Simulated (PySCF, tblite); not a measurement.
# C3H3F5SeSi: geometry, infrared bands and NMR shifts

Wanted: the infrared bands and NMR shifts of C3H3F5SeSi (`F[C@@H]1[Se][C@H](C(F)(F)F)[Si@H]1F`), by calculation.

Computed with tblite 0.8.0 and PySCF 2.14.0, with density-fitted response routines of our own, on a single molecule in the gas phase. Atoms count from 0, in the outputs and in this text.

**1. Starting geometry**

13 atoms, charge 0, multiplicity 1; geometry from: force field or distance geometry start.

Bonds of the start (Å): F0–C1 1.38, C1–Se2 1.95, Se2–C3 1.94, C3–C4 1.52, C4–F5 1.39, C4–F6 1.38, C4–F7 1.38, C3–Si8 1.88, Si8–F9 1.69, Si8–C1 1.87, C1–H10 1.11, C3–H11 1.11, Si8–H12 1.46.

**2. Relaxing the molecule with GFN2-xTB**

Job settings and geometry (Å):

```
{"job": {"kind": "relax", "xc": "GFN2-xTB", "basis": "xTB"}, "charge": 0, "multiplicity": 1}
F     -1.756400    -1.867600    -0.813200
C     -1.770100    -0.668500    -0.123100
Se    -1.241000     0.807000    -1.275400
C      0.242500     0.834700    -0.018000
C      1.582300     0.564800    -0.692300
F      1.873300     1.621900    -1.544800
F      2.586000     0.464800     0.244600
F      1.544900    -0.596200    -1.439000
Si    -0.321800    -0.595500     1.056000
F     -0.802900    -0.070300     2.591100
H     -2.737800    -0.492400     0.392200
H      0.256100     1.772200     0.570100
H      0.540500    -1.774400     1.034200
```

On the command line:

```sh
OMP_NUM_THREADS=1 python probes_run.py task.json out
```

The driver reads the jobs from task.json and runs them one after another.

What it wrote:

```text
step      E/eV     max force
  0    -994.38503    2.266
  1    -994.64462    1.090
  2    -994.74701    0.823
  3    -994.78330    0.563
  4    -994.83834    0.415
  5    -994.86111    0.480
  6    -994.89256    0.428
  7    -994.90139    0.262
  8    -994.90490    0.140
  9    -994.90631    0.127
 10    -994.90779    0.124
 11    -994.90889    0.124
 12    -994.90975    0.094
 13    -994.91038    0.068
 14    -994.91092    0.066
 15    -994.91148    0.083
 16    -994.91211    0.104
 17    -994.91270    0.092
 18    -994.91312    0.053
 19    -994.91341    0.047
 20    -994.91369    0.048
 21    -994.91398    0.051
 22    -994.91420    0.036
 23    -994.91433    0.034
 24    -994.91444    0.032
 25    -994.91460    0.052
 26    -994.91481    0.056
 27    -994.91504    0.042
 28    -994.91523    0.040
 29    -994.91540    0.043
 30    -994.91558    0.048
 31    -994.91573    0.034
 32    -994.91583    0.020
 33    -994.91587    0.016
 34    -994.91592    0.026
 35    -994.91596    0.021
 36    -994.91599    0.015
 37    -994.91601    0.013
 38    -994.91604    0.019
 39    -994.91607    0.023
 40    -994.91611    0.022
 41    -994.91616    0.026
 42    -994.91622    0.023
 43    -994.91628    0.034
 44    -994.91635    0.036
 45    -994.91642    0.023
 46    -994.91646    0.018
 47    -994.91649    0.013
 48    -994.91652    0.018
 49    -994.91654    0.014
 50    -994.91657    0.016
 51    -994.91661    0.017
 52    -994.91667    0.024
 53    -994.91675    0.031
 54    -994.91684    0.023
 55    -994.91689    0.014
 56    -994.91693    0.014
 57    -994.91695    0.016
 58    -994.91698    0.015
 59    -994.91701    0.011
 60    -994.91703    0.010
 61    -994.91705    0.010
```

Relaxation path: (not every step is listed)

| step | energy from step 0 (eV) | largest force (eV/Å) |
| --- | --- | --- |
| 0 | 0.0000 | 2.2665 |
| 1 | -0.2596 | 1.0899 |
| 2 | -0.3620 | 0.8228 |
| 3 | -0.3983 | 0.5633 |
| 4 | -0.4533 | 0.4153 |
| 5 | -0.4761 | 0.4796 |
| 6 | -0.5075 | 0.4282 |
| 7 | -0.5164 | 0.2620 |
| 8 | -0.5199 | 0.1400 |
| 12 | -0.5247 | 0.0940 |
| 16 | -0.5271 | 0.1043 |
| 20 | -0.5287 | 0.0482 |
| 24 | -0.5294 | 0.0324 |
| 28 | -0.5302 | 0.0397 |
| 32 | -0.5308 | 0.0202 |
| 36 | -0.5310 | 0.0151 |
| 40 | -0.5311 | 0.0221 |
| 44 | -0.5313 | 0.0360 |
| 48 | -0.5315 | 0.0179 |
| 52 | -0.5316 | 0.0240 |
| 56 | -0.5319 | 0.0136 |
| 57 | -0.5319 | 0.0159 |
| 58 | -0.5319 | 0.0149 |
| 59 | -0.5320 | 0.0112 |
| 60 | -0.5320 | 0.0104 |
| 61 | -0.5320 | 0.0099 |

Distances of close pairs at the start and the end, largest changes first:

| bond | before (Å) | after (Å) | change (Å) |
| --- | --- | --- | --- |
| Si8–F9 | 1.692 | 1.606 | -0.086 |
| C1–Se2 | 1.945 | 2.010 | +0.065 |
| C1–Si8 | 1.869 | 1.928 | +0.059 |
| Se2–C3 | 1.945 | 2.000 | +0.055 |
| C4–F5 | 1.389 | 1.339 | -0.050 |
| C3–Si8 | 1.875 | 1.918 | +0.042 |
| C4–F7 | 1.381 | 1.342 | -0.039 |
| C4–F6 | 1.377 | 1.348 | -0.028 |

The next job starts from the end point, and lists it.

**3. Harmonic vibrations with GFN2-xTB**

Job settings and geometry (Å):

```
{"job": {"kind": "ir", "xc": "GFN2-xTB", "basis": "xTB"}, "charge": 0, "multiplicity": 1}
F     -1.880167    -1.861269    -0.889456
C     -1.828072    -0.732978    -0.121007
Se    -1.251663     0.865170    -1.195271
C      0.311359     0.858285     0.052540
C      1.582252     0.614834    -0.699006
F      1.842090     1.562933    -1.608575
F      2.649597     0.570189     0.123788
F      1.574203    -0.555826    -1.355293
Si    -0.314312    -0.642244     1.070139
F     -0.785152    -0.096033     2.505655
H     -2.831972    -0.585386     0.286506
H      0.402841     1.809316     0.580099
H      0.524607    -1.806504     1.232151
```

What it wrote:

```text
mode    cm-1     km/mol
  1      27.2      0.32
  2      35.4      0.05
  3      89.7      4.68
  4     108.8      4.17
  5     144.1     13.95
  6     171.5     10.31
  7     233.9      3.94
  8     258.7     16.34
  9     282.6      2.29
 10     300.0     11.15
 11     339.9     19.72
 12     457.7      5.46
 13     480.9      0.74
 14     521.7     37.84
 15     570.6     67.19
 16     577.9     55.80
 17     605.6     32.23
 18     659.5     59.75
 19     683.6     21.77
 20     736.3     41.18
 21     834.3    224.86
 22     867.5     16.94
 23     980.4     66.58
 24    1005.5    104.03
 25    1014.7    203.68
 26    1053.4     80.16
 27    1057.6    224.94
 28    1174.2    138.87
 29    1215.1    195.06
 30    1241.7     35.83
 31    2440.2    187.72
 32    2925.0      9.62
 33    2959.5      1.88
```

Which atoms move in the most intense modes:

| cm⁻¹ | km/mol | atoms |
| --- | --- | --- |
| 834 | 224.9 | F9 54 %, Si8 40 % |
| 1006 | 104.0 | H11 51 %, C4 25 % |
| 1015 | 203.7 | C4 40 %, H11 24 %, C3 13 % |
| 1053 | 80.2 | C4 34 %, C1 23 %, H10 15 %, F0 10 % |
| 1058 | 224.9 | C4 30 %, C1 27 %, F0 13 % |
| 1174 | 138.9 | C4 57 %, H11 29 % |
| 1215 | 195.1 | C4 33 %, C3 33 %, H11 31 % |
| 2440 | 187.7 | H12 97 % |

**4. Shielding tensors: PBE0/pcSseg-1**

Settings changed since step 3:

```diff
@@ -1,2 +1,2 @@
-{"job": {"kind": "ir", "xc": "GFN2-xTB", "basis": "xTB"}, "charge": 0, "multiplicity": 1}
+{"job": {"kind": "nmr", "xc": "PBE0", "basis": "pcSseg-1"}, "charge": 0, "multiplicity": 1}
 F     -1.880167    -1.861269    -0.889456
```

Level: GIAO PBE0/pcSseg-1 NMR shielding, non-relativistic, gas phase.

What it wrote:

```text
coarse grid: 63200 points
cycle   1  E = -3304.9145095618  dE =  4.756e-01  |g| = 1.261e+00  |ddm| = 3.578e+00
cycle   2  E = -3304.6825419827  dE =  2.320e-01  |g| = 1.721e+00  |ddm| = 1.558e+00
cycle   3  E = -3305.1110483042  dE = -4.285e-01  |g| = 2.021e-01  |ddm| = 1.053e+00
cycle   4  E = -3305.1158814757  dE = -4.833e-03  |g| = 7.744e-02  |ddm| = 1.644e-01
cycle   5  E = -3305.1168874232  dE = -1.006e-03  |g| = 1.889e-02  |ddm| = 7.072e-02
cycle   6  E = -3305.1169750593  dE = -8.764e-05  |g| = 3.196e-03  |ddm| = 2.227e-02
cycle   7  E = -3305.1169773821  dE = -2.323e-06  |g| = 1.790e-03  |ddm| = 5.112e-03
final grid: 132760 points
cycle   8  E = -3305.1171237046  dE =  5.936e-07  |g| = 2.680e-03  |ddm| = 3.684e-03
cycle   9  E = -3305.1171221685  dE =  1.536e-06  |g| = 4.017e-03  |ddm| = 5.262e-03
cycle  10  E = -3305.1171248906  dE = -2.722e-06  |g| = 1.464e-04  |ddm| = 3.203e-03
cycle  11  E = -3305.1171248951  dE = -4.546e-09  |g| = 2.226e-05  |ddm| = 1.225e-04
cycle  12  E = -3305.1171248952  dE = -8.731e-11  |g| = 5.180e-06  |ddm| = 2.029e-05
converged SCF energy = -3305.1171248952

GIAO shielding tensors (ppm)
atom      isotropic    diamagn.    paramagn.     s11        s22        s33       span
  0 F      378.423     471.544     -93.121    301.625    349.550    484.096    182.471
  1 C       76.973     248.959    -171.986     25.376     81.630    123.914     98.538
  2 Se    1302.071    2997.985   -1695.915    716.767   1280.776   1908.668   1191.901
  3 C      141.696     256.232    -114.537    118.515    150.274    156.298     37.782
  4 C       50.889     240.903    -190.014     44.172     51.033     57.462     13.289
  5 F      246.835     471.312    -224.477    168.734    236.499    335.273    166.538
  6 F      253.512     472.369    -218.857    169.916    249.652    340.967    171.052
  7 F      247.313     475.174    -227.861    167.490    238.950    335.497    168.007
  8 Si     327.946     875.642    -547.696    315.149    330.012    338.676     23.527
  9 F      351.239     466.487    -115.248    314.631    350.753    388.333     73.702
 10 H       24.726      28.411      -3.685     19.176     26.725     28.276      9.100
 11 H       28.021      30.394      -2.373     23.329     27.787     32.947      9.618
 12 H       25.899      27.397      -1.498     22.367     24.620     30.711      8.344
```

Wall time 50 s (1 thread of Arm Neoverse V1, shared host); peak memory 0.98 GiB.

Shifts follow as δ = σ(reference) − σ, with reference shieldings (ppm) from runs at the same level and on the same kind of geometry: 1H TMS 31.72, 13C TMS 186.9, 29Si TMS 349.2, 19F CFCl3 170.9, 77Se Me2Se 1758. The references are single molecules in the gas phase, so shifts against H2O, NH3, PH3, H3PO4 or CFCl3 are not on the usual liquid scales and can be off by tens of ppm. Atoms listed in one row are averaged.

| atoms | environment | σ (ppm) | δ (ppm) |
| --- | --- | --- | --- |
| C4 | CF3 carbon | 50.9 | 136.0 |
| C1 | sp3 CH bonded to F and Se and Si | 77.0 | 110.0 |
| C3 | sp3 CH bonded to Se and Si | 141.7 | 45.2 |
| H10 | hydrogen on an sp3 CH bonded to F and Se and Si | 24.73 | 6.99 |
| H12 | hydrogen on a silicon bonded to 2 C, F, in a 4-membered ring | 25.90 | 5.82 |
| H11 | hydrogen on an sp3 CH bonded to Se and Si | 28.02 | 3.70 |
| F5, F6, F7 | fluorine of a CF3 group | 249.2 | -78.3 |
| F9 | fluorine bonded to Si | 351.2 | -180.3 |
| F0 | fluorine on an sp3 carbon | 378.4 | -207.5 |
| Se2 | selenium bonded to 2 C, in a 4-membered ring | 1302 | 456 |
| Si8 | silicon bonded to 2 C, F, H, in a 4-membered ring | 327.9 | 21.2 |

Charges from the same density, by scheme (e):

| atoms | Mulliken | IAO | Hirshfeld | ESP fit |
| --- | --- | --- | --- | --- |
| F0 | -0.30 | -0.30 | -0.12 | -0.16 |
| C1 | -0.12 | -0.22 | -0.05 | -0.05 |
| Se2 | 0.01 | 0.17 | 0.07 | 0.02 |
| C3 | -0.70 | -0.57 | -0.17 | -0.65 |
| C4 | 0.88 | 0.80 | 0.24 | 0.75 |
| F5, F6, F7 | -0.27 | -0.28 | -0.10 | -0.22 |
| Si8 | 1.13 | 1.24 | 0.45 | 0.60 |
| F9 | -0.40 | -0.52 | -0.19 | -0.27 |

Mayer bond orders: F0–C1 0.87, C1–Se2 1.01, Se2–C3 1.04, C3–C4 0.94, C4–F5 1.01, C4–F6 0.99, C4–F7 0.99, C3–Si8 0.79, Si8–F9 0.96, Si8–C1 0.80.

Ring of atoms C1, Se2, C3, Si8: NICS(0) -5.1, NICS(1) -1.9, NICS(1)zz 4.0 ppm (means of both faces; NICS(1) differs between them: -3.1 and -0.8).

**5. Results**

```
                                                                 quantity                      value
                                strongest single infrared mode (GFN2-xTB)      1058 cm⁻¹, 225 km/mol
                                             zero-point energy (GFN2-xTB)              37.2 kcal/mol
                                   13C shifts against TMS (PBE0/pcSseg-1)     136.0, 110.0, 45.2 ppm
                                    1H shifts against TMS (PBE0/pcSseg-1)       6.99, 5.82, 3.70 ppm
19F shifts against CFCl3 (PBE0/pcSseg-1, means over atoms taken as alike)  -78.3, -180.3, -207.5 ppm
                                77Se shifts against Me2Se (PBE0/pcSseg-1)                    456 ppm
                                  29Si shifts against TMS (PBE0/pcSseg-1)                   21.2 ppm
```

Over 61 steps the energy fell by 0.532 eV; of the close pairs, Si8–F9 changed most, 1.692 to 1.606 Å. No mode is imaginary among the 33: a minimum at this level. The strongest single mode, at 1058 cm⁻¹, is spread over many atoms; the largest shares are those of C4, C1. GFN2-xTB is a fitted tight-binding method: band positions and strengths are rough. Its intensities can rank the bands wrongly. H10 (hydrogen on an sp3 CH bonded to F and Se and Si) lies farthest downfield among hydrogen, at 6.99 ppm; its carbon carries F, which withdraws density. At PBE0/pcSseg-1: The largest span, 1192 ppm, is at Se2, where the paramagnetic term is -1696 ppm. Spin-orbit coupling is left out, which matters for shieldings and couplings at and beside the heavy atoms.
